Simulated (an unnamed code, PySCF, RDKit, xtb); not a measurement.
# C4H2Cl2O2: ranking a sample of isomers

Which of a sample of isomers of C4H2Cl2O2 is the most stable in the gas at 298.15 K, and what are its properties? The sample is small against all isomers, and the most stable one of this formula need not be in it.

Plan: many cheap relaxations first (GFN2-xTB), then density-functional screening, relaxation at B3LYP/def2-SVP, vibrations (at GFN2-xTB) and a final energy. The numbers are computed, not measured.

## 1. Drawing up candidates

Isomers were taken from a list of plausible structures; this is a sample, not all of them. That gives 4 candidates.

Candidates are built by distance geometry, with a force field where one applies, in up to four conformers (letters a to d).

## 2. First filter: tight binding

All 7 starts are relaxed the same way. One of them, c287a (taken from a list of plausible isomers, embedded by distance geometry and MMFF94), in full:

Contents of start.xyz:

```xyz
10
c287a
C     -2.426138     0.724598     1.044531
C     -0.302712    -0.225174     1.206295
C     -0.932803    -0.565735    -0.117196
C     -2.155570    -0.032888    -0.231074
Cl    -0.086745    -1.537477    -1.234943
Cl    -3.248098    -0.157049    -1.463394
O     -3.412922     1.332231     1.331413
O     -1.279416     0.580214     1.883883
H      0.596745     0.384416     1.077331
H     -0.122793    -1.102469     1.813924
```

Command:

```console
$ xtb start.xyz --gfn 2 --opt
```

Log, shortened:

```text
* xtb version 6.7.1
[...]
          :  # basis functions                  46          :
[...]
          :  # electrons                        44          :
[...]
          :  Hamiltonian                  GFN2-xTB          :
[...]
          :  net charge                          0          :
          :  unpaired electrons                  0          :
[...]
   *** convergence criteria satisfied after 14 iterations ***
[...]
   *** GEOMETRY OPTIMIZATION CONVERGED AFTER 7 ITERATIONS ***
[...]
   *** convergence criteria satisfied after 3 iterations ***
[...]
         ::                     SUMMARY                     ::
         :::::::::::::::::::::::::::::::::::::::::::::::::::::
         :: total energy             -26.808443611262 Eh    ::
         :: gradient norm              0.000474040788 Eh/a0 ::
         :: HOMO-LUMO gap              3.272291861576 eV    ::
         ::.................................................::
         :: SCC energy               -26.995797324336 Eh    ::
         :: -> isotropic ES            0.043667805551 Eh    ::
         :: -> anisotropic ES          0.000819022632 Eh    ::
         :: -> anisotropic XC         -0.001595665395 Eh    ::
         :: -> dispersion             -0.009366441301 Eh    ::
         :: repulsion energy           0.187353713073 Eh    ::
         :: add. restraining           0.000000000000 Eh    ::
         :: total charge              -0.000000000000 e     ::
         :::::::::::::::::::::::::::::::::::::::::::::::::::::
[...]
        22        2.0000           -0.4257234             -11.5845 (HOMO)
        23                         -0.3054688              -8.3122 (LUMO)
[...]
     #   Z          covCN         q      C6AA      α(0)
     1   6 C        2.822     0.351    21.056     7.519
     2   6 C        3.801     0.056    19.633     6.308
     3   6 C        2.932     0.072    26.398     8.426
     4   6 C        2.925     0.037    27.161     8.547
     5  17 Cl       0.929    -0.079   101.602    15.421
     6  17 Cl       0.927    -0.077   101.545    15.416
     7   8 O        0.856    -0.331    20.359     6.049
     8   8 O        1.711    -0.236    17.913     5.714
     9   1 H        0.924     0.104     1.751     2.069
    10   1 H        0.924     0.104     1.751     2.069
[...]
     #   Z sym  total        # sym  WBO       # sym  WBO       # sym  WBO
 ---------------------------------------------------------------------------
     1   6 C    3.937 --     7 O    1.779     8 O    1.081     4 C    0.989
     2   6 C    3.940 --     3 C    1.008     8 O    0.977    10 H    0.939
                             9 H    0.939
     3   6 C    3.931 --     4 C    1.675     5 Cl   1.045     2 C    1.008
                             6 Cl   0.102
     4   6 C    3.927 --     3 C    1.675     6 Cl   1.039     1 C    0.989
     5  17 Cl   1.229 --     3 C    1.045
     6  17 Cl   1.213 --     4 C    1.039     3 C    0.102
     7   8 O    2.113 --     1 C    1.779     8 O    0.166
     8   8 O    2.309 --     1 C    1.081     2 C    0.977     7 O    0.166
     9   1 H    0.989 --     2 C    0.939
    10   1 H    0.989 --     2 C    0.939
 ---------------------------------------------------------------------------
[...]
molecular dipole:
                 x           y           z       tot (Debye)
 q only:        1.380      -0.612       0.097
   full:        1.450      -0.838      -0.289       4.321
molecular quadrupole (traceless):
[...]
          | TOTAL ENERGY              -26.808443611262 Eh   |
          | GRADIENT NORM               0.000474040788 Eh/α |
          | HOMO-LUMO GAP               3.272291861576 eV   |
           -------------------------------------------------
[...]
```

## 3. Distinct minima at GFN2-xTB

7 of the 7 relaxations converged. 7 distinct structures remain:

| label | start | SMILES after | spin | energy (kcal/mol) |
| --- | --- | --- | --- | --- |
| c351a | drawn | O=C1CC(Cl)=C(Cl)O1 | singlet | 0.0 |
| c287a | drawn | O=C1OCC(Cl)=C1Cl | singlet | 1.3 |
| c131a | drawn | O=C(Cl)/C=C/C(=O)Cl | singlet | 21.1 |
| c131b | drawn | O=C(Cl)/C=C/C(=O)Cl | singlet | 21.4 |
| c131c | drawn | O=C(Cl)/C=C/C(=O)Cl | singlet | 21.7 |
| c185a | drawn | O=C(O)C#CC(Cl)Cl | singlet | 40.4 |
| c185b | drawn | O=C(O)C#CC(Cl)Cl | singlet | 40.5 |

## 4. Single points on the low minima

A choice of the minima (the low ones first, few conformers of a pattern, up to a cap) and the lowest that fell apart get a single point at r2SCAN-D4/def2-SVP on the tight-binding geometry, and one at HF/STO-3G for comparison. The lowest singlets are also tried as triplets at the same geometry (label ending in t). The first, c351a:

Contents of input.yaml:

```yaml
crystal:
  periodic: [false, false, false]
  atoms:
    - symbol: C
      position_ang: [-2.440137, 0.000560, 1.337086]
    - symbol: C
      position_ang: [-1.471989, -1.033271, 0.781619]
    - symbol: C
      position_ang: [-0.543552, -0.176615, -0.020909]
    - symbol: C
      position_ang: [-0.945076, 1.096202, 0.090896]
    - symbol: Cl
      position_ang: [0.784421, -0.766966, -0.905846]
    - symbol: Cl
      position_ang: [-0.309416, 2.515221, -0.575775]
    - symbol: O
      position_ang: [-3.381373, -0.162793, 2.044934]
    - symbol: O
      position_ang: [-2.058157, 1.231598, 0.884026]
    - symbol: H
      position_ang: [-2.001913, -1.775548, 0.181652]
    - symbol: H
      position_ang: [-0.971163, -1.565364, 1.593143]
basis:
  gaussian:
    orbitals: def2-SVP
magnetization:
  spin_polarized: false
  initial_magnetization: 0
hamiltonian:
  xc: r2scan
  dispersion: d4
scf:
  lower_state_search: "off"
```

Command:

```console
$ dft run input.yaml --threads 2 --pin off --max-ram 4350MiB --events-out events.jsonl --progress --plain --runs-dir runs
```

Log, shortened:

```text
Warning: RAYON_NUM_THREADS=2 ignored (pool sized by the plan → 2); use --threads N
Functional definition: r2SCAN
  name "r2SCAN"
[...]
1424 factors; their error is unknown
[...]
mean field -33299.22157256 eV, -1223.7238217687 hartree, gradient 8.0e-6 eV, S^2 0.000000; 0 other end points of the search recorded, 0 dependent functions left out
reference -33299.22157909 eV, -1223.7238220084 hartree; 38, 38 occupied and 92, 92 virtual orbitals, 1424 factors
Total energy: -33299.30599326 eV, -1223.7269241721 hartree
Checks for a lower state left out: stability, starts, cluster_reference, orbital_swaps, neighbouring_geometries, increment
```

Wall time 2.2 s (2 threads of Intel Xeon at 2.70GHz, shared host).

Relative energies in kcal/mol, each column from its lowest structure that stays in one piece:

| label | SMILES | spin | GFN2-xTB | HF/STO-3G | r2SCAN-D4/def2-SVP |
| --- | --- | --- | --- | --- | --- |
| c131a | O=C(Cl)/C=C/C(=O)Cl | singlet | 21.1 | 23.5 | 0.0 |
| c131b | O=C(Cl)/C=C/C(=O)Cl | singlet | 21.4 | 23.8 | 0.1 |
| c287a | O=C1OCC(Cl)=C1Cl | singlet | 1.3 | 2.7 | 0.5 |
| c351a | O=C1CC(Cl)=C(Cl)O1 | singlet | 0.0 | 0.0 | 5.0 |
| c131at | O=C(Cl)/C=C/C(=O)Cl | triplet | – | – | 68.7 |
| c287at | O=C1OCC(Cl)=C1Cl | triplet | – | – | 81.1 |

Measured from c131a, GFN2-xTB misplaces c351a by 26 kcal/mol against r2SCAN-D4/def2-SVP, so minima dropped on its energies alone could hide the lowest isomer.

## 5. Third filter: density-functional geometries

3 candidates are relaxed at B3LYP/def2-SVP (chosen among the lowest in one piece, one conformer a pattern). The first, c131a:

Contents of input.yaml:

```yaml
crystal:
  periodic: [false, false, false]
  atoms:
    - symbol: C
      position_ang: [-0.915464, 0.890493, 2.013798]
    - symbol: C
      position_ang: [-0.914925, -0.152783, 0.980307]
    - symbol: C
      position_ang: [0.234414, -0.690431, 0.553440]
    - symbol: C
      position_ang: [0.235239, -1.732593, -0.481317]
    - symbol: Cl
      position_ang: [-2.546170, 1.442227, 2.381589]
    - symbol: Cl
      position_ang: [1.867152, -2.268415, -0.864962]
    - symbol: O
      position_ang: [0.024311, 1.353291, 2.574288]
    - symbol: O
      position_ang: [-0.705413, -2.203207, -1.033811]
    - symbol: H
      position_ang: [-1.865695, -0.469909, 0.576945]
    - symbol: H
      position_ang: [1.185316, -0.373165, 0.956474]
basis:
  gaussian: {orbitals: def2-SVP}
scf: {lower_state_search: "off"}
hamiltonian: {xc: {name: B3LYP}}
relax: {f_tol: 0.006}
```

Command:

```console
$ dft run input.yaml --threads 2 --pin off --max-ram 4350MiB --events-out events.jsonl --progress --plain --runs-dir runs
```

Log, shortened:

```text
Warning: RAYON_NUM_THREADS=2 ignored (pool sized by the plan → 2); use --threads N
[...]
Functional definition: B3LYP
  name "B3LYP"
[...]
1405 factors; integrals over basis functions are off by at most 3.0e-4 eV
[...]
mean field -33305.95422527 eV, -1223.9712421919 hartree, gradient 7.0e-6 eV, S^2 0.000000; 0 other end points of the search recorded, 0 dependent functions left out
[...]
reference -33305.95446284 eV, -1223.9712509225 hartree; 38, 38 occupied and 92, 92 virtual orbitals, 1405 factors
relax step   1: F+E_penalty+E_count = -33305.95422527 eV  Δ(F+E_penalty+E_count) = +0.000e0 eV  max|allowed force component| = 7.146e-1 eV/Å  Δτ_max = 0.0000 Å  (17 SCF iters, accepted)
[...]
relax step   5: F+E_penalty+E_count = -33306.00321713 eV  Δ(F+E_penalty+E_count) = -9.183e-4 eV  max|allowed force component| = 2.255e-2 eV/Å  Δτ_max = 0.0051 Å  (21 SCF iters, accepted)
[...]
Atom 1 at    -0.919650    -0.153633     0.976262 Å, force     0.000641     0.000485     0.000745 eV/Å
Atom 2 at     0.239346    -0.688180     0.556023 Å, force    -0.000795    -0.001096    -0.000227 eV/Å
Atom 3 at     0.239097    -1.743689    -0.491684 Å, force    -0.000197    -0.000218     0.000072 eV/Å
Atom 4 at    -2.579466     1.463527     2.410375 Å, force     0.000245    -0.000274     0.000344 eV/Å
Atom 5 at     1.899818    -2.298069    -0.885497 Å, force    -0.000242    -0.000110    -0.000004 eV/Å
Atom 6 at     0.035601     1.354860     2.569800 Å, force    -0.000229     0.000574    -0.000106 eV/Å
Atom 7 at    -0.716278    -2.199734    -1.034391 Å, force     0.000343    -0.000141    -0.000319 eV/Å
Atom 8 at    -1.875967    -0.478990     0.562228 Å, force    -0.000242     0.000012    -0.001111 eV/Å
Atom 9 at     1.195672    -0.362811     0.970028 Å, force     0.000303     0.000793     0.000245 eV/Å
Dipole moment:     0.000048     0.000271    -0.000284 e Å
Checks for a lower state left out: stability, starts, cluster_reference, orbital_swaps, neighbouring_geometries, increment
```

Run time: 22 s. Hardware: 2 threads of Intel Xeon at 2.70GHz, shared host.

Energy change by step (eV): 0.0000, -0.0389, -0.0481, -0.0472, -0.0490, -0.0490.

After the run. Bond lengths: C1–C2 1.487 Å, C2–C3 1.344 Å, C3–C4 1.487 Å, C1–Cl5 1.795 Å, C4–Cl6 1.795 Å, C1–O7 1.190 Å, C4–O8 1.190 Å, C2–H9 1.092 Å, C3–H10 1.092 Å. Some angles: C1–C2–C3 120.2°, C2–C1–Cl5 111.9°, C2–C1–O7 126.4°, Cl5–C1–O7 121.6°, C2–C3–C4 120.2°, C3–C4–Cl6 111.9°, C3–C4–O8 126.4°, Cl6–C4–O8 121.6°, C1–C2–H9 118.6°, C3–C2–H9 121.2°.

## 6. After refinement

| label | spin | r2SCAN-D4/def2-SVP (kcal/mol) | B3LYP/def2-SVP, relaxed (kcal/mol) | time |
| --- | --- | --- | --- | --- |
| c131a | singlet | 0.0 | 0.0 | 22 s |
| c287a | singlet | 0.5 | 4.0 | 22 s |
| c351a | singlet | 5.0 | 7.9 | 25 s |

c131a: Bond lengths: C1–C2 1.487 Å, C2–C3 1.344 Å, C3–C4 1.487 Å, C1–Cl5 1.795 Å, C4–Cl6 1.795 Å, C1–O7 1.190 Å, C4–O8 1.190 Å, C2–H9 1.092 Å, C3–H10 1.092 Å. Some angles: C1–C2–C3 120.2°, C2–C1–Cl5 111.9°, C2–C1–O7 126.4°, Cl5–C1–O7 121.6°, C2–C3–C4 120.2°, C3–C4–Cl6 111.9°, C3–C4–O8 126.4°, Cl6–C4–O8 121.6°, C1–C2–H9 118.6°, C3–C2–H9 121.2°.

c287a: Bond lengths: C2–C3 1.503 Å, C1–C4 1.497 Å, C3–C4 1.343 Å, C3–Cl5 1.710 Å, C4–Cl6 1.707 Å, C1–O7 1.193 Å, C1–O8 1.371 Å, C2–O8 1.421 Å, C2–H9 1.104 Å, C2–H10 1.104 Å. Some angles: C2–C3–C4 108.9°, C2–C3–Cl5 122.1°, C4–C3–Cl5 129.0°, C3–C2–O8 104.8°, C1–C4–C3 108.3°, C1–C4–Cl6 122.2°, C3–C4–Cl6 129.5°, C4–C1–O7 129.5°, C4–C1–O8 106.9°, O7–C1–O8 123.6°.

c351a: Bond lengths: C1–C2 1.527 Å, C2–C3 1.500 Å, C3–C4 1.343 Å, C3–Cl5 1.718 Å, C4–Cl6 1.703 Å, C1–O7 1.189 Å, C1–O8 1.392 Å, C4–O8 1.378 Å, C2–H9 1.104 Å, C2–H10 1.104 Å. Some angles: C1–C2–C3 102.2°, C2–C1–O7 130.2°, C2–C1–O8 107.8°, O7–C1–O8 121.9°, C2–C3–C4 107.9°, C2–C3–Cl5 124.6°, C4–C3–Cl5 127.5°, C3–C4–Cl6 130.4°, C3–C4–O8 113.5°, Cl6–C4–O8 116.1°.

## 7. Harmonic analysis of the finalists

The lowest few in one piece go on as finalists. In this search the thermal terms come from GFN2-xTB at its own nearest minimum. The first, c131a:

Contents of start.xyz:

```xyz
10
c131a
C     -0.919408     0.902227     2.023607
C     -0.919650    -0.153633     0.976262
C      0.239346    -0.688180     0.556023
C      0.239097    -1.743689    -0.491684
Cl    -2.579466     1.463527     2.410375
Cl     1.899818    -2.298069    -0.885497
O      0.035601     1.354860     2.569800
O     -0.716278    -2.199734    -1.034391
H     -1.875967    -0.478990     0.562228
H      1.195672    -0.362811     0.970028
```

Command:

```console
$ xtb start.xyz --gfn 2 --ohess tight
```

Log, shortened:

```text
* xtb version 6.7.1
[...]
          :  # basis functions                  46          :
[...]
          :  # electrons                        44          :
[...]
          :  Hamiltonian                  GFN2-xTB          :
[...]
          :  net charge                          0          :
          :  unpaired electrons                  0          :
[...]
   *** convergence criteria satisfied after 13 iterations ***
[...]
   *** GEOMETRY OPTIMIZATION CONVERGED AFTER 9 ITERATIONS ***
[...]
   *** convergence criteria satisfied after 3 iterations ***
[...]
         ::                     SUMMARY                     ::
         :::::::::::::::::::::::::::::::::::::::::::::::::::::
         :: total energy             -26.776862826224 Eh    ::
         :: gradient norm              0.000101243231 Eh/a0 ::
         :: HOMO-LUMO gap              2.385935235893 eV    ::
         ::.................................................::
         :: SCC energy               -26.995234262982 Eh    ::
         :: -> isotropic ES            0.049015941742 Eh    ::
         :: -> anisotropic ES         -0.002467842955 Eh    ::
         :: -> anisotropic XC          0.002827546706 Eh    ::
         :: -> dispersion             -0.008061279043 Eh    ::
         :: repulsion energy           0.218371436758 Eh    ::
         :: add. restraining           0.000000000000 Eh    ::
         :: total charge               0.000000000000 e     ::
         :::::::::::::::::::::::::::::::::::::::::::::::::::::
[...]
        22        2.0000           -0.4537067             -12.3460 (HOMO)
        23                         -0.3660252              -9.9601 (LUMO)
[...]
molecular dipole:
                 x           y           z       tot (Debye)
 q only:        0.000       0.000      -0.000
   full:        0.000       0.001      -0.001       0.003
molecular quadrupole (traceless):
[...]
          | TOTAL ENERGY              -26.776862826285 Eh   |
          | TOTAL ENTHALPY            -26.716316753391 Eh   |
          | TOTAL FREE ENERGY         -26.760572041553 Eh   |
          | GRADIENT NORM               0.000101542048 Eh/α |
[...]
```

## 8. Thermal terms of the finalists

As xtb prints them, at 298.15 K, with its own treatment of low modes:

| label | SMILES | spin | lowest mode (cm⁻¹) | zero-point (kcal/mol) | G − E (kcal/mol) |
| --- | --- | --- | --- | --- | --- |
| c131a | O=C(Cl)/C=C/C(=O)Cl | singlet | 22 | 32.0 | 10.2 |
| c287a | O=C1OCC(Cl)=C1Cl | singlet | 107 | 33.5 | 12.8 |
| c351a | O=C1CC(Cl)=C(Cl)O1 | singlet | 127 | 33.2 | 12.6 |

## 9. The final energy

Each finalist gets a single point at CCSD(T)/def2-SVP + MP2/def2-TZVPP - MP2/def2-SVP.

c131a, CCSD(T)/def2-SVP:

Contents of input.yaml:

```yaml
crystal:
  periodic: [false, false, false]
  atoms:
    - symbol: C
      position_ang: [-0.919408, 0.902227, 2.023607]
    - symbol: C
      position_ang: [-0.919650, -0.153633, 0.976262]
    - symbol: C
      position_ang: [0.239346, -0.688180, 0.556023]
    - symbol: C
      position_ang: [0.239097, -1.743689, -0.491684]
    - symbol: Cl
      position_ang: [-2.579466, 1.463527, 2.410375]
    - symbol: Cl
      position_ang: [1.899818, -2.298069, -0.885497]
    - symbol: O
      position_ang: [0.035601, 1.354860, 2.569800]
    - symbol: O
      position_ang: [-0.716278, -2.199734, -1.034391]
    - symbol: H
      position_ang: [-1.875967, -0.478990, 0.562228]
    - symbol: H
      position_ang: [1.195672, -0.362811, 0.970028]
basis:
  gaussian:
    orbitals: def2-SVP
correlation:
  method: ccsd_t
  frozen_orbitals: {C: 1, Cl: 5, O: 1, H: 0}
```

Command:

```console
$ dft run input.yaml --threads 2 --pin off --max-ram 4350MiB --events-out events.jsonl --progress --plain --runs-dir runs
```

Log, shortened:

```text
Warning: RAYON_NUM_THREADS=2 ignored (pool sized by the plan → 2); use --threads N
Functional definition: HF
  name "HF"
[...]
1262 factors; integrals over basis functions are off by at most 9.9e-4 eV
[...]
mean field -33219.95794978 eV, -1220.8109373582 hartree, gradient 2.6e-6 eV, S^2 0.000000; 0 other end points of the search recorded, 0 dependent functions left out; unrestricted orbitals would lower it
16 core orbitals not correlated: weight in the atoms' cores, before any rotation towards them, 1.000 or more for the frozen orbitals, at most 0.000 for the correlated occupied ones
reference -33219.95794978 eV, -1220.8109373582 hartree; 22, 22 occupied and 92, 92 virtual orbitals, 1262 factors
second order -31.11090009 eV of doubles, -0.00000000 eV of singles
cycle   1  -31.03960006 eV  change    7.1e-2 eV  update   1.6e-1
[...]
cycle  10  -32.17290633 eV  change   -4.0e-5 eV  update   3.2e-5
perturbative correction -1.21156899 eV, -0.0445243392 hartree
Total energy: -33253.34242510 eV, -1222.0377941974 hartree
```

Wall time 29 s (2 threads of Intel Xeon at 2.70GHz, shared host); peak memory 0.88 GiB.

## 10. c131a at MP2/def2-TZVPP

Contents of input.yaml:

```yaml
basis:
  gaussian:
    orbitals: def2-TZVPP
crystal:
  periodic: [false, false, false]
  atoms:
    - {symbol: C, position_ang: [-0.919408, 0.902227, 2.023607]}
    - {symbol: C, position_ang: [-0.919650, -0.153633, 0.976262]}
    - {symbol: C, position_ang: [0.239346, -0.688180, 0.556023]}
    - {symbol: C, position_ang: [0.239097, -1.743689, -0.491684]}
    - {symbol: Cl, position_ang: [-2.579466, 1.463527, 2.410375]}
    - {symbol: Cl, position_ang: [1.899818, -2.298069, -0.885497]}
    - {symbol: O, position_ang: [0.035601, 1.354860, 2.569800]}
    - {symbol: O, position_ang: [-0.716278, -2.199734, -1.034391]}
    - {symbol: H, position_ang: [-1.875967, -0.478990, 0.562228]}
    - {symbol: H, position_ang: [1.195672, -0.362811, 0.970028]}
correlation:
  method: mp2
  frozen_orbitals: {C: 1, Cl: 5, O: 1, H: 0}
```

Command:

```console
$ dft run input.yaml --threads 2 --pin off --max-ram 4350MiB --events-out events.jsonl --progress --plain --runs-dir runs
```

Log:

```text
Warning: RAYON_NUM_THREADS=2 ignored (pool sized by the plan → 2); use --threads N
[... 2 set-up lines as earlier in the session ...]
  exchange = exact_x
  correlation = 0
1862 factors; integrals over basis functions are off by at most 5.6e-4 eV
mean field evaluation 1: about -33231.5267 eV, gradient 5.4e1 eV
mean field evaluation 2: about -33231.9663 eV, gradient 5.4e1 eV
mean field evaluation 4: about -33238.1043 eV, gradient 5.3e0 eV
mean field evaluation 8: about -33238.2650 eV, gradient 8.2e-1 eV
mean field evaluation 16: about -33238.2717 eV, gradient 2.0e-6 eV
mean field -33238.27171288 eV, -1221.4839557385 hartree, gradient 2.0e-6 eV, S^2 0.000000; 0 other end points of the search recorded, 0 dependent functions left out; unrestricted orbitals would lower it
16 core orbitals not correlated: weight in the atoms' cores, before any rotation towards them, 1.000 or more for the frozen orbitals, at most 0.000 for the correlated occupied ones
reference -33238.27171288 eV, -1221.4839557385 hartree; 22, 22 occupied and 260, 260 virtual orbitals, 1862 factors
second order -39.52178328 eV of doubles, -0.00000000 eV of singles
Total energy: -33277.79349616 eV, -1222.9363544852 hartree
```

It took 18 s on 2 threads of Intel Xeon at 2.70GHz, shared host; peak memory 0.91 GiB.

[end of part 1 of 2]
